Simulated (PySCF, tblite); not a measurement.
# C₅H₉GeNO₂: geometry, infrared bands and NMR shifts

Aim: predict the infrared bands and NMR shifts of C₅H₉GeNO₂ (`[NH2][Ge@@H]1[CH2]C=C(OC=O)[CH2]1`).

Computed with tblite 0.8.0 and PySCF 2.14.0, with density-fitted response routines of our own, on a single molecule in the gas phase. Atoms count from 0, in the outputs and in this text.

## Step 1: Starting geometry

18 atoms, charge 0, multiplicity 1; geometry from: force field or distance geometry start.

Bonds of the start (Å): N0–Ge1 1.81, Ge1–C2 1.99, C2–C3 1.47, C3–C4 1.25, C4–O5 1.44, O5–C6 1.37, C6–O7 1.26, C4–C8 1.47, C8–Ge1 1.95, N0–H9 1.05, N0–H10 1.04, Ge1–H11 1.53, C2–H12 1.11, C2–H13 1.09, C3–H14 1.14, C6–H15 1.08, C8–H16 1.12, C8–H17 1.11.

## Step 2: Optimising the geometry with GFN2-xTB

The job: settings as JSON, then the geometry in Å.

```
{"job": {"kind": "relax", "xc": "GFN2-xTB", "basis": "xTB"}, "charge": 0, "multiplicity": 1}
N     -3.027700     0.616900    -0.775300
Ge    -1.563300    -0.437400    -0.588200
C     -0.850300    -0.486500     1.270100
C      0.573100    -0.554500     0.924200
C      1.005600    -0.166000    -0.179500
O      2.406900    -0.241200    -0.520800
C      3.360800     0.414400     0.217100
O      3.124100     1.125700     1.235600
C      0.099100     0.390500    -1.198700
H     -3.247800     1.274400     0.010300
H     -3.835100     0.023100    -1.069800
H     -1.739800    -1.848200    -1.162900
H     -1.183600    -1.410800     1.788700
H     -1.176000     0.429300     1.761300
H      1.265600    -0.983300     1.719100
H      4.395000     0.314000    -0.069100
H      0.022100     1.502400    -1.154900
H      0.362400     0.043700    -2.218900
```

Started as:

```bash
$ OMP_NUM_THREADS=1 python probes_run.py task.json out
```

This one command runs all jobs of the session in turn.

Standard output:

```text
step      E/eV     max force
  0    -767.47540    7.049
  1    -767.74834    5.120
  2    -768.14996    1.797
  3    -768.19533    2.805
  4    -768.27879    0.600
  5    -768.33194    0.385
  6    -768.37782    0.680
  7    -768.39305    0.444
  8    -768.40742    0.237
  9    -768.41810    0.422
 10    -768.42810    0.351
 11    -768.43334    0.181
 12    -768.43640    0.101
 13    -768.43871    0.180
 14    -768.44100    0.168
 15    -768.44324    0.138
 16    -768.44517    0.106
 17    -768.44691    0.149
 18    -768.44901    0.164
 19    -768.45181    0.160
 20    -768.45487    0.158
 21    -768.45718    0.096
 22    -768.45858    0.091
 23    -768.45974    0.080
 24    -768.46119    0.113
 25    -768.46275    0.114
 26    -768.46413    0.084
 27    -768.46540    0.102
 28    -768.46706    0.103
 29    -768.46948    0.142
 30    -768.47241    0.147
 31    -768.47509    0.126
 32    -768.47738    0.125
 33    -768.47989    0.131
 34    -768.48299    0.189
 35    -768.48599    0.253
 36    -768.48963    0.172
 37    -768.49307    0.196
 38    -768.49571    0.153
 39    -768.49852    0.121
 40    -768.50007    0.094
 41    -768.50075    0.145
 42    -768.50196    0.089
 43    -768.50375    0.068
 44    -768.50516    0.074
 45    -768.50588    0.084
 46    -768.50657    0.078
 47    -768.50776    0.082
 48    -768.50870    0.113
 49    -768.50940    0.086
 50    -768.51028    0.066
 51    -768.51182    0.072
 52    -768.51285    0.099
 53    -768.51374    0.076
 54    -768.51423    0.056
 55    -768.51480    0.114
 56    -768.51556    0.082
 57    -768.51636    0.059
 58    -768.51687    0.053
 59    -768.51728    0.055
 60    -768.51786    0.057
 61    -768.51832    0.070
 62    -768.51872    0.062
 63    -768.51915    0.065
 64    -768.51967    0.066
 65    -768.52022    0.047
 66    -768.52067    0.043
 67    -768.52098    0.044
 68    -768.52118    0.033
 69    -768.52134    0.034
 70    -768.52151    0.036
 71    -768.52170    0.035
 72    -768.52193    0.035
 73    -768.52214    0.033
 74    -768.52230    0.034
 75    -768.52244    0.030
 76    -768.52259    0.037
 77    -768.52281    0.048
 78    -768.52316    0.059
 79    -768.52367    0.065
 80    -768.52434    0.058
 81    -768.52511    0.068
 82    -768.52582    0.062
 83    -768.52622    0.135
 84    -768.52656    0.096
 85    -768.52706    0.054
 86    -768.52783    0.130
 87    -768.52844    0.124
 88    -768.52938    0.157
 89    -768.53013    0.084
 90    -768.53049    0.220
 91    -768.53107    0.036
 92    -768.53136    0.038
 93    -768.53206    0.066
 94    -768.53257    0.096
 95    -768.53352    0.091
 96    -768.53436    0.113
 97    -768.53455    0.212
 98    -768.53502    0.186
 99    -768.53554    0.041
100    -768.53573    0.038
101    -768.53620    0.096
102    -768.53645    0.042
103    -768.53671    0.031
104    -768.53691    0.054
105    -768.53700    0.058
106    -768.53707    0.041
107    -768.53714    0.041
108    -768.53718    0.020
109    -768.53723    0.021
110    -768.53729    0.026
111    -768.53736    0.022
112    -768.53744    0.020
113    -768.53752    0.020
114    -768.53758    0.028
115    -768.53763    0.020
116    -768.53768    0.021
117    -768.53777    0.023
118    -768.53788    0.030
119    -768.53798    0.034
120    -768.53808    0.022
121    -768.53817    0.020
122    -768.53825    0.018
123    -768.53831    0.025
124    -768.53836    0.029
125    -768.53841    0.019
126    -768.53845    0.036
127    -768.53849    0.011
128    -768.53851    0.010
129    -768.53853    0.011
130    -768.53853    0.011
131    -768.53855    0.011
132    -768.53856    0.007
```

Step by step: (not every step is listed)

| step | energy from step 0 (eV) | largest force (eV/Å) |
| --- | --- | --- |
| 0 | 0.0000 | 7.0492 |
| 1 | -0.2729 | 5.1196 |
| 2 | -0.6746 | 1.7971 |
| 3 | -0.7199 | 2.8054 |
| 4 | -0.8034 | 0.5998 |
| 5 | -0.8565 | 0.3845 |
| 6 | -0.9024 | 0.6803 |
| 7 | -0.9176 | 0.4436 |
| 8 | -0.9320 | 0.2366 |
| 19 | -0.9764 | 0.1597 |
| 30 | -0.9970 | 0.1474 |
| 41 | -1.0254 | 0.1449 |
| 52 | -1.0374 | 0.0988 |
| 63 | -1.0437 | 0.0651 |
| 74 | -1.0469 | 0.0344 |
| 85 | -1.0517 | 0.0544 |
| 96 | -1.0590 | 0.1131 |
| 107 | -1.0617 | 0.0405 |
| 118 | -1.0625 | 0.0299 |
| 127 | -1.0631 | 0.0114 |
| 128 | -1.0631 | 0.0103 |
| 129 | -1.0631 | 0.0109 |
| 130 | -1.0631 | 0.0112 |
| 131 | -1.0631 | 0.0106 |
| 132 | -1.0632 | 0.0071 |

Close pairs (by a distance rule), those that changed most:

| bond | before (Å) | after (Å) | change (Å) |
| --- | --- | --- | --- |
| C3–C4 | 1.247 | 1.328 | +0.080 |
| C6–O7 | 1.265 | 1.196 | -0.069 |
| C3–H14 | 1.138 | 1.078 | -0.060 |
| O5–C6 | 1.373 | 1.318 | -0.054 |
| C4–O5 | 1.444 | 1.398 | -0.046 |
| N0–H9 | 1.048 | 1.011 | -0.037 |
| N0–H10 | 1.045 | 1.010 | -0.035 |
| C2–C3 | 1.466 | 1.496 | +0.029 |

The next job starts from the end point, and lists it.

## Step 3: Harmonic vibrations with GFN2-xTB

The job: settings as JSON, then the geometry in Å.

```
{"job": {"kind": "ir", "xc": "GFN2-xTB", "basis": "xTB"}, "charge": 0, "multiplicity": 1}
N     -2.862502     0.777328    -0.811020
Ge    -1.660929    -0.568114    -0.576048
C     -0.838740    -0.820751     1.234325
C      0.542821    -0.273509     1.062995
C      0.961743     0.085107    -0.144928
O      2.212907     0.622545    -0.461523
C      3.252237     0.610627     0.349599
O      3.339955     0.166172     1.456482
C      0.081147    -0.027605    -1.353671
H     -2.566341     1.687832    -0.486927
H     -3.805743     0.616586    -0.488207
H     -2.328601    -1.774832    -1.188838
H     -0.787373    -1.869351     1.526899
H     -1.354586    -0.296838     2.040615
H      1.169051    -0.190364     1.936596
H      4.091130     1.100392    -0.179893
H      0.049933     0.923788    -1.884620
H      0.495131    -0.762695    -2.043491
```

Standard output:

```text
mode    cm-1     km/mol
  1       6.2      3.90
  2      39.1      0.24
  3     137.6      7.72
  4     163.3      0.88
  5     179.6     16.33
  6     197.1      4.10
  7     200.7     28.28
  8     263.6     12.39
  9     318.2      9.38
 10     360.8      0.24
 11     471.9      2.56
 12     493.5      9.64
 13     524.7    255.68
 14     556.4     29.44
 15     592.8     37.35
 16     636.8     47.89
 17     647.3      9.74
 18     670.8     97.38
 19     723.9    111.18
 20     740.5     56.40
 21     784.4     28.82
 22     804.8    108.41
 23     818.7      1.56
 24     865.8     48.50
 25     928.2      8.13
 26    1044.9     30.83
 27    1057.1      9.15
 28    1080.2      2.45
 29    1091.1      4.53
 30    1169.4    377.45
 31    1173.4     39.05
 32    1197.1      3.87
 33    1277.0     20.28
 34    1376.3     20.72
 35    1437.2      6.04
 36    1443.9      9.91
 37    1485.4     30.32
 38    1699.6     30.53
 39    1779.7    532.28
 40    1938.9    435.70
 41    2795.8    113.40
 42    2950.3     34.12
 43    2964.5     23.69
 44    2976.6     21.55
 45    2986.2     24.59
 46    3109.6      5.21
 47    3419.3      4.98
 48    3448.9      0.49
```

Hardware: 1 thread of Arm Neoverse V2, shared host.

The strongest bands and the atoms that carry them (share of the mass-weighted mode):

| cm⁻¹ | km/mol | atoms |
| --- | --- | --- |
| 525 | 255.7 | N0 38 %, H9 24 %, H10 18 %, H11 12 % |
| 671 | 97.4 | N0 28 %, H10 23 %, Ge1 13 %, C8 12 % |
| 724 | 111.2 | H12 24 %, C2 24 %, H13 22 %, H11 14 % |
| 805 | 108.4 | H9 34 %, H10 25 %, H11 22 %, N0 12 % |
| 1169 | 377.4 | O5 52 %, C6 32 % |
| 1780 | 532.3 | C6 60 %, O7 38 % |
| 1939 | 435.7 | H11 99 % |
| 2796 | 113.4 | H15 94 % |

## Step 4: Nuclear shieldings: PBE0/pcSseg-1

The job, as its differences from that of step 3:

```diff
@@ -1,2 +1,2 @@
-{"job": {"kind": "ir", "xc": "GFN2-xTB", "basis": "xTB"}, "charge": 0, "multiplicity": 1}
+{"job": {"kind": "nmr", "xc": "PBE0", "basis": "pcSseg-1"}, "charge": 0, "multiplicity": 1}
 N     -2.862502     0.777328    -0.811020
```

Method: GIAO PBE0/pcSseg-1 NMR shielding, non-relativistic, gas phase.

Standard output:

```text
coarse grid: 71048 points
cycle   1  E = -2476.9486693656  dE =  8.286e-01  |g| = 1.277e+00  |ddm| = 4.069e+00
cycle   2  E = -2476.5408698624  dE =  4.078e-01  |g| = 1.917e+00  |ddm| = 1.877e+00
cycle   3  E = -2477.1355159491  dE = -5.946e-01  |g| = 4.518e-01  |ddm| = 1.416e+00
cycle   4  E = -2477.1706173575  dE = -3.510e-02  |g| = 1.182e-01  |ddm| = 3.467e-01
cycle   5  E = -2477.1727108652  dE = -2.094e-03  |g| = 3.842e-02  |ddm| = 8.694e-02
cycle   6  E = -2477.1729610218  dE = -2.502e-04  |g| = 1.019e-02  |ddm| = 2.978e-02
cycle   7  E = -2477.1729824663  dE = -2.144e-05  |g| = 3.264e-03  |ddm| = 1.164e-02
cycle   8  E = -2477.1729847750  dE = -2.309e-06  |g| = 9.039e-04  |ddm| = 3.241e-03
final grid: 150840 points
cycle   9  E = -2477.1729962777  dE =  2.895e-07  |g| = 1.526e-03  |ddm| = 2.985e-03
cycle  10  E = -2477.1729948851  dE =  1.393e-06  |g| = 2.903e-03  |ddm| = 3.369e-03
cycle  11  E = -2477.1729967910  dE = -1.906e-06  |g| = 3.429e-04  |ddm| = 2.296e-03
cycle  12  E = -2477.1729968117  dE = -2.077e-08  |g| = 3.490e-05  |ddm| = 2.207e-04
cycle  13  E = -2477.1729968120  dE = -2.424e-10  |g| = 1.279e-05  |ddm| = 3.992e-05
converged SCF energy = -2477.1729968120

GIAO shielding tensors (ppm)
atom      isotropic    diamagn.    paramagn.     s11        s22        s33       span
  0 N      257.909     318.727     -60.818    227.471    263.922    282.334     54.863
  1 Ge    1323.961    2754.920   -1430.959   1203.848   1357.815   1410.218    206.369
  2 C      161.296     254.968     -93.671    147.072    156.663    180.154     33.082
  3 C       63.870     260.105    -196.235    -28.880     71.277    149.212    178.091
  4 C       29.907     258.535    -228.628    -63.010     66.055     86.677    149.687
  5 O       80.198     401.708    -321.510   -112.317    130.276    222.636    334.952
  6 C       23.996     242.054    -218.059    -81.268     72.169     81.087    162.355
  7 O     -118.992     403.199    -522.191   -430.990   -212.921    286.935    717.926
  8 C      164.649     251.993     -87.344    146.390    162.688    184.869     38.479
  9 H       31.695      33.076      -1.381     23.133     28.760     43.193     20.060
 10 H       31.584      29.479       2.105     23.172     26.643     44.939     21.767
 11 H       26.588      28.704      -2.116     19.686     21.515     38.563     18.877
 12 H       29.650      31.215      -1.565     25.054     27.034     36.862     11.808
 13 H       29.984      31.806      -1.821     25.406     27.749     36.797     11.391
 14 H       24.463      34.421      -9.958     18.612     26.107     28.670     10.058
 15 H       23.480      24.219      -0.739     18.294     23.965     28.181      9.887
 16 H       29.967      31.455      -1.488     25.122     28.640     36.139     11.017
 17 H       29.689      30.590      -0.900     24.757     27.667     36.644     11.888
```

Run time: 60 s. Hardware: 1 thread of Arm Neoverse V2, shared host; peak memory 1.1 GiB.

Shifts follow as δ = σ(reference) − σ, with reference shieldings (ppm) from runs at the same level and on the same kind of geometry: ¹H TMS 31.72, ¹³C TMS 186.9, ¹⁵N NH3 267.7, ¹⁷O H2O 336.1, ⁷³Ge GeMe4 1331. The references are single molecules in the gas phase, so shifts against H2O, NH3, PH3, H3PO4 or CFCl3 are not on the usual liquid scales and can be off by tens of ppm. Atoms listed in one row are averaged.

| atoms | environment | σ (ppm) | δ (ppm) |
| --- | --- | --- | --- |
| C6 | ester carbonyl carbon | 24.0 | 162.9 |
| C4 | alkene carbon bearing oxygen | 29.9 | 157.0 |
| C3 | β carbon of an enol-ether or enamine type C=C | 63.9 | 123.1 |
| C2 | allylic sp3 CH2 bonded to Ge | 161.3 | 25.6 |
| C8 | allylic sp3 CH2 bonded to Ge | 164.6 | 22.3 |
| H15 | hydrogen on an ester carbonyl carbon | 23.48 | 8.24 |
| H14 | hydrogen on a β carbon of an enol-ether or enamine type C=C | 24.46 | 7.25 |
| H11 | hydrogen on a germanium bonded to 2 C, N, in a 5-membered ring | 26.59 | 5.13 |
| H12 | hydrogen on an allylic sp3 CH2 bonded to Ge | 29.65 | 2.07 |
| H17 | hydrogen on an allylic sp3 CH2 bonded to Ge | 29.69 | 2.03 |
| H16 | hydrogen on an allylic sp3 CH2 bonded to Ge | 29.97 | 1.75 |
| H13 | hydrogen on an allylic sp3 CH2 bonded to Ge | 29.98 | 1.73 |
| H9, H10 | hydrogen on a nitrogen bonded to Ge | 31.64 | 0.08 |
| N0 | nitrogen bonded to Ge, 2 H | 257.9 | 9.8 |
| Ge1 | germanium bonded to 2 C, N, H, in a 5-membered ring | 1324 | 7 |
| O7 | ester carbonyl oxygen | -119.0 | 455.1 |
| O5 | ester alkoxy oxygen | 80.2 | 255.9 |

The run also stored atomic charges by several schemes (e):

| atoms | Mulliken | IAO | Hirshfeld | ESP fit |
| --- | --- | --- | --- | --- |
| N0 | -0.67 | -0.80 | -0.33 | -1.00 |
| Ge1 | 0.80 | 0.90 | 0.42 | 0.68 |
| C2 | -0.44 | -0.53 | -0.16 | -0.58 |
| C3 | -0.11 | -0.20 | -0.08 | -0.22 |
| C4 | 0.08 | 0.16 | 0.06 | 0.46 |
| O5 | -0.44 | -0.31 | -0.08 | -0.46 |
| C6 | 0.43 | 0.40 | 0.18 | 0.58 |
| O7 | -0.40 | -0.44 | -0.24 | -0.52 |
| C8 | -0.44 | -0.53 | -0.17 | -0.53 |

Mayer bond orders: N0–Ge1 0.99, Ge1–C2 0.88, C2–C3 0.99, C3–C4 1.84, C4–O5 0.86, O5–C6 1.12, C6–O7 1.96, C4–C8 1.02, C8–Ge1 0.92.

Ring of atoms Ge1, C2, C3, C4, C8: NICS(0) -4.3, NICS(1) -3.0, NICS(1)zz -0.4 ppm (means of both faces).

Orbitals, density, ELF and potential are computed afterwards from the orbital file.

Frontier orbitals at PBE0/pcSseg-1, with the share of their density that lies nearest to each atom:

| orbital | energy (eV) | lies on |
| --- | --- | --- |
| HOMO | -6.95 | C3, C4 about 22 % each; N0 13 %; O5 8 % |
| LUMO | -0.25 | C6 31 %; O7 22 %; C3 14 % |

ELF in a plane through or near 8 of the atoms.

Ten even steps from '0' (0.00) to '9' (1.00):
```
0000000000000000000000000000
0000000000000000000000000000
0000000000000000000000000000
0000000000000001100000000000
0000000000650036740000000000
0000011202993158971000000000
0000367842997654851000000000
0001688970891572752000000000
0001684660152455743211000000
0000147740168712212424520000
0000254666731513112756730000
0004999382766746325875410000
0006999168823576214885100000
0002997048712898103886200000
0000130014105999100562000000
0000000000004999100000000000
0000000000000232000000000000
0000000000000000000000000000
0000000000000000000000000000
0000000000000000000000000000
```
The map spans 13.4 Å across and 9.6 Å up, centred on the molecule. Atoms in the plane (x, y in Å): C3 (-0.7, 1.0), C4 (-0.9, -0.3), O5 (-2.2, -0.9), C6 (-3.3, -0.3), O7 (-3.5, 0.9), H14 (-1.4, 1.7), H15 (-4.1, -1.0), H16 (0.2, -2.1).

On the surface of density 0.002 e/bohr³ the electrostatic potential runs from -1.55 V near O7 to 1.48 V near H10.

## Step 5: What came out

| quantity | value |
| --- | --- |
| strongest single infrared mode (GFN2-xTB) | 1780 cm⁻¹, 532 km/mol |
| zero-point energy (GFN2-xTB) | 81.5 kcal/mol |
| ¹³C shifts against TMS (PBE0/pcSseg-1) | 162.9, 157.0, 123.1, 25.6, 22.3 ppm |
| ¹H shifts against TMS (PBE0/pcSseg-1, means over atoms taken as alike) | 8.24, 7.25, 5.13, 2.07, 2.03, 1.75, 1.73, 0.08 ppm |
| ¹⁵N shifts against NH3 (PBE0/pcSseg-1) | 9.8 ppm |
| ⁷³Ge shifts against GeMe4 (PBE0/pcSseg-1) | 7 ppm |
| ¹⁷O shifts against H2O (PBE0/pcSseg-1) | 455.1, 255.9 ppm |
| surface potential, least and greatest | -1.55 V and 1.48 V |

**Reading.** Over 132 steps the energy fell by 1.063 eV; of the close pairs, C3–C4 changed most, 1.247 to 1.328 Å. All 48 modes are real, so the xTB geometry is a minimum. The strongest single mode, at 1780 cm⁻¹, moves mainly C6 and O7. Unscaled tight-binding wavenumbers are off by several per cent, some by more. Its intensities can rank the bands wrongly. At PBE0/pcSseg-1: Shielding is most anisotropic at O7 (span 718 ppm, paramagnetic term -522 ppm). Spin-orbit coupling is left out, which matters for shieldings and couplings at and beside the heavy atoms.
